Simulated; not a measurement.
# Be (sc type): how the settings move a single-point run

How sensitive is a single-point run of Be (sc type) to its settings? A reference run comes first, then two runs with altered input.

Computed with an electronic-structure code (reference: DFT, LDA, PAW with the program's default frozen-core files, scalar-relativistic, unless a step's input says otherwise).

### Step 1. Starting point

It takes space group Pm-3m (No. 221, cubic). The conventional cell has a = 1.700 Å, b = 1.700 Å, c = 1.700 Å, α = 90.00°, β = 90.00°, γ = 90.00°. Be (site symmetry m-3m) has 6 Be at 1.70 Å in its first shell of neighbours.

As a file:

```cif
data_structure
_symmetry_space_group_name_H-M 'P 1'
_symmetry_Int_Tables_number 1
_cell_length_a 1.6996
_cell_length_b 1.6996
_cell_length_c 1.6996
_cell_angle_alpha 90.000
_cell_angle_beta 90.000
_cell_angle_gamma 90.000
_cell_volume 4.91
loop_
_atom_site_label
_atom_site_type_symbol
_atom_site_fract_x
_atom_site_fract_y
_atom_site_fract_z
_atom_site_occupancy
Be1 Be 0.00000 0.00000 0.00000 1
```

### Step 2. The reference run

File input.yaml:

```yaml
crystal:
  lattice:
    - [1.6996357985, 0.0, 0.0]
    - [0.0, 1.6996357985, 0.0]
    - [0.0, 0.0, 1.6996357985]
  atoms:
    - { symbol: Be, position: [0.0, 0.0, 0.0] }
kpoints:
  mp_grid: { grid: [21, 21, 21] }
scf:
  occupations: { method: fermi_dirac, width: 0.1 }
hamiltonian:
  xc: lda
  pseudopotentials: { kind: paw }
output:
  forces: true
  stress: true
  eigenvalues: true
  populations: true
```

The run is started by

```console
> dft run input.yaml --threads 1 --pin off --max-ram 2048MiB --backend cpu --events-out ev --progress --plain --runs-dir out
```

From the output:

```text
[...]
Basis set: ecut = 420 eV, 93 PW (Γ)
[...]
k-points: 286 of 9261
[...]
SCF iter   1: F=—  HF=-85.603170 eV  |F-HF|=—  |Δ(HF+E_count)|=         —  Δρ=4.44e-3  dr2=2.51e-4  ethr=1.77e-3  ⟨swp⟩=3.5  Hψ=12442  notcnv=0
preconditioner: auto → none  [metal: Δε(μ)=0.041 eV  Ē_g=25.444 eV  σ=0.100 eV  W_gap=0.10  n_scr=0 (ndim 8)  ℏωp=23.7 eV  f_vac=0.000  D(μ)=0.42/eV (n_scr^D=6)]
SCF iter   2: F=—  HF=-85.602636 eV  |F-HF|=—  |Δ(HF+E_count)|=   5.34e-4  Δρ=2.23e-3  dr2=6.25e-5  ethr=1.25e-5  ⟨swp⟩=1.3  Hψ=3794  notcnv=0
[...]
SCF iter   5: F=-85.602463 eV  HF=-85.602463 eV  |F-HF|=2.84e-14  |Δ(HF+E_count)|=  2.72e-11  Δρ=5.37e-8  dr2=3.65e-14  ethr=7.36e-12  ⟨swp⟩=1.0  Hψ=1622  notcnv=0
SCF iter   6: F=-85.602463 eV  HF=-85.602463 eV  |F-HF|=7.11e-14  |Δ(HF+E_count)|=  1.28e-13  Δρ=1.37e-9  dr2=3.42e-17  ethr=1.00e-12  ⟨swp⟩=1.0  Hψ=3624  notcnv=0
[...]
SCF converged after 6 iterations
Free energy (F): -85.602463 eV
[...]
E sigma→0 (E₀):  -85.595631 eV
[...]
Fermi energy:    14.192396 eV
[...]
  P = ⅓ Tr σ = 166.9170 GPa (1669.170 kbar)
[...]
```

Wall time 1.3 s (1 thread of Arm Neoverse V2, shared host); peak memory 0.23 GiB.

### Step 3. Changed: chi_scale 0.1, xc_grid 2

Changes to input.yaml since step 2:

```diff
@@ -11,2 +11,3 @@
   occupations: { method: fermi_dirac, width: 0.1 }
+  initial_density: { chi_scale: 0.1 }
 hamiltonian:
@@ -19 +20,7 @@
   populations: true
+  write_density: true
+  write_potential: true
+  elf: true
+  volumetric_format: npy
+basis:
+  xc_grid: 2
```

The run is started by

```console
> dft run input.yaml --threads 1 --pin off --max-ram 2048MiB --backend cpu --events-out ev --progress --plain --runs-dir out
```

Standard output:

```text
Engine: dft
Pseudopotentials: kind: paw
Pseudopotential: Be, paw, valence charge 2, recommended cutoff 420 eV (normal)
Functional definition: SPW92
  exchange = slater_x
  correlation = pw_c
Crystal: 1 atoms, lattice volume = 4.910 Å³
Basis set: ecut = 420 eV, 93 PW (Γ), exchange–correlation on 24×24×24 points (8 copies of the dense FFT grid, shifted against one another)
Bands: 5, of which v1, the nominal top of the filled ones, is band 1 counted from 1 (0 counted from 0)
Symmetry: 48 space group operations
Space group: Pm-3m (ITA 221), of the structure as read, at distance tolerance 1.7e-5 Å
k-points: 286 of 9261
Non-local potential: Be, projectors of the file, l = 0: 2, l = 1: 2, l = 2: 1
PAW form: soft (Blöchl's): semilocal exchange-correlation on the pseudo side does not see the compensation charge
PAW frozen core: Be, regenerated for the run's functional, and the local potential with it (the file was generated under x = pbe(κ = 0.804, μ = 0.2195149727645171), c = pbe(β = 0.06672455060314922))
PAW one-centre angular grid: Be, 110 points (default); XC on 64 Gauss nodes
Initial density: superposition of atomic densities (chi_scale 0.1, normalization cell)
Initial wavefunctions: pseudopotential atomic-orbital guess
Functional: x = slater, c = lda
SCF iter   1: F=—  HF=-85.593941 eV  |F-HF|=—  |Δ(HF+E_count)|=         —  Δρ=2.01e-2  dr2=5.48e-3  ethr=3.10e-3  ⟨swp⟩=3.4  Hψ=12439  notcnv=0
preconditioner: auto → none  [metal: Δε(μ)=0.028 eV  Ē_g=25.446 eV  σ=0.100 eV  W_gap=0.07  n_scr=0 (ndim 8)  ℏωp=23.7 eV  f_vac=0.000  D(μ)=0.41/eV (n_scr^D=6)]
SCF iter   2: F=—  HF=-85.600992 eV  |F-HF|=—  |Δ(HF+E_count)|=   7.05e-3  Δρ=9.90e-3  dr2=1.31e-3  ethr=2.74e-4  ⟨swp⟩=1.0  Hψ=3718  notcnv=0
SCF iter   3: F=—  HF=-85.602464 eV  |F-HF|=—  |Δ(HF+E_count)|=   1.47e-3  Δρ=2.11e-4  dr2=1.40e-6  ethr=6.53e-5  ⟨swp⟩=1.3  Hψ=1702  notcnv=0
SCF iter   4: F=—  HF=-85.602465 eV  |F-HF|=—  |Δ(HF+E_count)|=   2.80e-7  Δρ=5.16e-6  dr2=2.60e-10  ethr=5.00e-9  ⟨swp⟩=8.5  Hψ=8947  notcnv=0
SCF iter   5: F=-85.602465 eV  HF=-85.602465 eV  |F-HF|=6.42e-12  |Δ(HF+E_count)|=  5.48e-11  Δρ=5.69e-7  dr2=4.15e-12  ethr=1.30e-11  ⟨swp⟩=2.8  Hψ=4536  notcnv=0
SCF 1 converged in 5 iterations: F = -85.602465 eV  dr2 = 4.15e-12
SCF converged after 5 iterations
Free energy (F): -85.602465 eV
Harris-Foulkes:  -85.602465 eV  (|F-HF|=6.42e-12)
Internal energy: -85.588800 eV  (E = F + TS)
E sigma→0 (E₀):  -85.595633 eV
Entropy (-TS):   -0.013664 eV (-13.664 meV/atom)
Fermi energy:    14.192397 eV
--- Per-component energies (eV) ---
  E_band       = 14.324957
  E_kinetic    = 29.702992
  E_local      = 3.729562  (includes V_loc(G=0)·N_el)
  E_nonlocal   = 7.198951
  E_hartree    = 0.040888
  E_xc         = -22.220660
  E_vxc        = -24.016449  (∫ρ·V_xc dr)
  E_paw        = -55.994545  (= ΣΔE_a)
  E_vpaw       = -2.371872  (= ΣTr[D̂ρ^β])
  E_aug_tail   = -0.000001  (compensation charges beyond the density's cutoff)
  E_ewald      = -48.076274
  E_core_change = 0.030287  (= ΣΔE_core)
  E_smearing   = -0.013664  (= −TS)
  E_closure    = 0.000000  (closes the sum)
  Σ components = -85.602465   (vs F -85.602465, Δ=0.00e0)
--- Forces (eV/Å), atoms counted from 1 ---
  atom   1  Be     0.00000000     0.00000000     0.00000000
  max |Σ_I F_I| component: 3.85e-34 eV/Å
--- Stress (GPa, compression-positive) ---
      166.917102       0.000000       0.000000
        0.000000     166.917102       0.000000
       -0.000000       0.000000     166.917102
  P = ⅓ Tr σ = 166.9171 GPa (1669.171 kbar)
--- Band table (eV; the first three rows and the last of 286) ---
  k-point 0: bands = ["-0.4555", "36.0010", "36.0010", "36.0010", "43.0605"]
  k-point 1: bands = ["-0.3885", "34.3548", "36.1010", "36.1010", "43.1742"]
  k-point 2: bands = ["-0.1887", "31.3580", "36.3989", "36.3989", "43.5144"]
  k-point 285: bands = ["21.8348", "22.2465", "22.2465", "32.4588", "33.0206"]
--- Löwdin populations: 1 site ---
  site symbol       q [e]
     0     Be      1.3180
  spilling = 0.340998 (of n_electrons = 2.000000)
```

Wall time 1.2 s (1 thread of Arm Neoverse V2, shared host); peak memory 0.23 GiB.

Changing the start and numerical grids leaves the energy as it was (0.0 meV/atom).

### Step 4. Changed: n_extra_bands 16

Changes to input.yaml since step 2:

```diff
@@ -11,2 +11,3 @@
   occupations: { method: fermi_dirac, width: 0.1 }
+  n_extra_bands: 16
 hamiltonian:
```

The run is started by

```console
> dft run input.yaml --threads 1 --pin off --max-ram 2048MiB --backend cpu --events-out ev --progress --plain --runs-dir out
```

Standard output:

```text
scf.n_extra_bands = 16 over 1 filled bands (N_el = 2.0): the run solves 17 bands
[... 6 set-up lines as earlier in the session ...]
Crystal: 1 atoms, lattice volume = 4.910 Å³
Basis set: ecut = 420 eV, 93 PW (Γ)
Bands: 17, of which v1, the nominal top of the filled ones, is band 1 counted from 1 (0 counted from 0)
[... 2 set-up lines as earlier in the session ...]
k-points: 286 of 9261
[... 4 set-up lines as earlier in the session ...]
Initial density: superposition of atomic densities (neutral atoms: chi_scale 0, normalization atom), corrected by the library's trained network
[... 2 set-up lines as earlier in the session ...]
SCF iter   1: F=—  HF=-85.603198 eV  |F-HF|=—  |Δ(HF+E_count)|=         —  Δρ=4.43e-3  dr2=2.50e-4  ethr=1.77e-3  ⟨swp⟩=4.0  Hψ=19283  notcnv=0  defer=1927
preconditioner: auto → none  [metal: Δε(μ)=0.041 eV  Ē_g=66.565 eV  σ=0.100 eV  W_gap=0.10  n_scr=0 (ndim 8)  ℏωp=23.7 eV  f_vac=0.000  D(μ)=0.42/eV (n_scr^D=6)]
SCF iter   2: F=—  HF=-85.602637 eV  |F-HF|=—  |Δ(HF+E_count)|=   5.61e-4  Δρ=2.24e-3  dr2=6.28e-5  ethr=1.25e-5  ⟨swp⟩=1.0  Hψ=7150  notcnv=0  defer=1928
SCF iter   3: F=—  HF=-85.602463 eV  |F-HF|=—  |Δ(HF+E_count)|=   1.73e-4  Δρ=1.92e-5  dr2=9.38e-9  ethr=5.00e-9  ⟨swp⟩=7.0  Hψ=26226  notcnv=0
iter 4 did not close the SCF: its close was put off for the readings that it lacked (scf_convergence_deferred on its scf_iter line)
SCF iter   4: F=-85.602463 eV  HF=-85.602463 eV  |F-HF|=6.38e-11  |Δ(HF+E_count)|=   2.29e-9  Δρ=5.39e-6  dr2=6.12e-10  ethr=4.69e-10  ⟨swp⟩=1.0  Hψ=2623  notcnv=0
iter 5 did not close the SCF: its close was put off for the readings that it lacked (scf_convergence_deferred on its scf_iter line)
SCF iter   5: F=-85.602463 eV  HF=-85.602463 eV  |F-HF|=4.26e-14  |Δ(HF+E_count)|=  4.49e-11  Δρ=2.05e-7  dr2=8.24e-13  ethr=3.06e-11  ⟨swp⟩=1.0  Hψ=2623  notcnv=0
SCF iter   6: F=-85.602463 eV  HF=-85.602463 eV  |F-HF|=0.00e0  |Δ(HF+E_count)|=  2.13e-13  Δρ=5.94e-9  dr2=9.93e-16  ethr=1.00e-12  ⟨swp⟩=1.0  Hψ=8475  notcnv=0
SCF 1 converged in 6 iterations: F = -85.602463 eV  dr2 = 9.93e-16
SCF converged after 6 iterations
Free energy (F): -85.602463 eV
Harris-Foulkes:  -85.602463 eV  (|F-HF|=0.00e0)
Internal energy: -85.588799 eV  (E = F + TS)
E sigma→0 (E₀):  -85.595631 eV
Entropy (-TS):   -0.013664 eV (-13.664 meV/atom)
Fermi energy:    14.192396 eV
--- Per-component energies (eV) ---
  E_band       = 14.324955
  E_kinetic    = 29.702992
  E_local      = 3.729560  (includes V_loc(G=0)·N_el)
  E_nonlocal   = 7.198954
  E_hartree    = 0.040888
  E_xc         = -22.220659
  E_vxc        = -24.016450  (∫ρ·V_xc dr)
  E_paw        = -55.994545  (= ΣΔE_a)
  E_vpaw       = -2.371875  (= ΣTr[D̂ρ^β])
  E_aug_tail   = -0.000001  (compensation charges beyond the density's cutoff)
  E_ewald      = -48.076274
  E_core_change = 0.030287  (= ΣΔE_core)
  E_smearing   = -0.013664  (= −TS)
  E_closure    = 0.000000  (closes the sum)
  Σ components = -85.602463   (vs F -85.602463, Δ=0.00e0)
--- Forces (eV/Å), atoms counted from 1 ---
  atom   1  Be     0.00000000     0.00000000     0.00000000
  max |Σ_I F_I| component: 0.00e0 eV/Å
--- Stress (GPa, compression-positive) ---
      166.917009      -0.000000      -0.000000
       -0.000000     166.917009       0.000000
        0.000000       0.000000     166.917009
  P = ⅓ Tr σ = 166.9170 GPa (1669.170 kbar)
--- Band table (eV; the first three rows and the last of 286) ---
  k-point 0: bands = ["-0.4555", "36.0010", "36.0010", "36.0010", "43.0605", "43.0605", "62.4886", "83.4361", "83.4361", "83.4361", "91.9472", "91.9472", "91.9472", "95.4497", "95.4497", "95.5682", "95.5682"]
  k-point 1: bands = ["-0.3885", "34.3548", "36.1010", "36.1010", "43.1742", "44.9165", "62.2526", "82.2744", "82.2744", "83.3338", "90.6962", "91.0156", "91.0156", "92.0573", "96.1834", "98.0311", "98.0311"]
  k-point 2: bands = ["-0.1887", "31.3580", "36.3989", "36.3989", "43.5144", "48.5169", "61.6079", "79.4239", "79.4239", "83.1490", "86.1257", "90.5071", "90.5071", "92.3870", "98.1751", "102.4558", "102.4558"]
  k-point 285: bands = ["21.8348", "22.2465", "22.2465", "32.4588", "33.0206", "33.0206", "37.9288", "57.9853", "106.0590", "106.0590", "106.5182", "122.2957", "122.2957", "127.7316", "128.1244", "128.1244", "130.0920"]
--- Löwdin populations: 1 site ---
  site symbol       q [e]
     0     Be      1.3180
  spilling = 0.340998 (of n_electrons = 2.000000)
```

It took 1.7 s on 1 thread of Arm Neoverse V2, shared host; peak memory 0.25 GiB.

Energy and cycle count are those of the reference, so the change (band count) left the result and the number of cycles as they were.

### Step 5. All runs together

| run | ending | energy change | pressure (GPa) | gap (eV) | force (eV/Å) | cycles | time |
| --- | --- | --- | --- | --- | --- | --- | --- |
| reference | converged | 0 | 166.9 | 0.00 | 0.00 | 6 | 1.3 s |
| 1: chi_scale 0.1, xc_grid 2 | converged | 0.0 meV/atom | 166.9 | 0.00 | 0.00 | 5 | 1.2 s |
| 2: n_extra_bands 16 | converged | 0.0 meV/atom | 166.9 | 0.00 | 0.00 | 6 | 1.7 s |

Times don't compare one to one where runs were asked for different outputs or read a saved state (see the inputs); cycles may leave out searches for a lower state.

Residual by cycle in the longest SCF loop of each run; runs are numbered as in the table. The quantity is the density residual dr2, in eV.

| cycle | reference | run 1 | run 2 |
| --- | --- | --- | --- |
| 1 | 2.5e-4 | 0.00548 | 2.5e-4 |
| 2 | 6.3e-5 | 0.00131 | 6.3e-5 |
| 3 | 7.1e-9 | 1.4e-6 | 9.4e-9 |
| 4 | 1.5e-10 | 2.6e-10 | 6.1e-10 |
| 5 | 3.7e-14 | 4.1e-12 | 8.2e-13 |
| 6 | 3.4e-17 | - | 9.9e-16 |

**Reading.** Of the converged runs whose energies compare with the reference's, none moves it noticeably. The structure is not at rest: the sound run finds 167 GPa, so these are no properties of the relaxed crystal. 
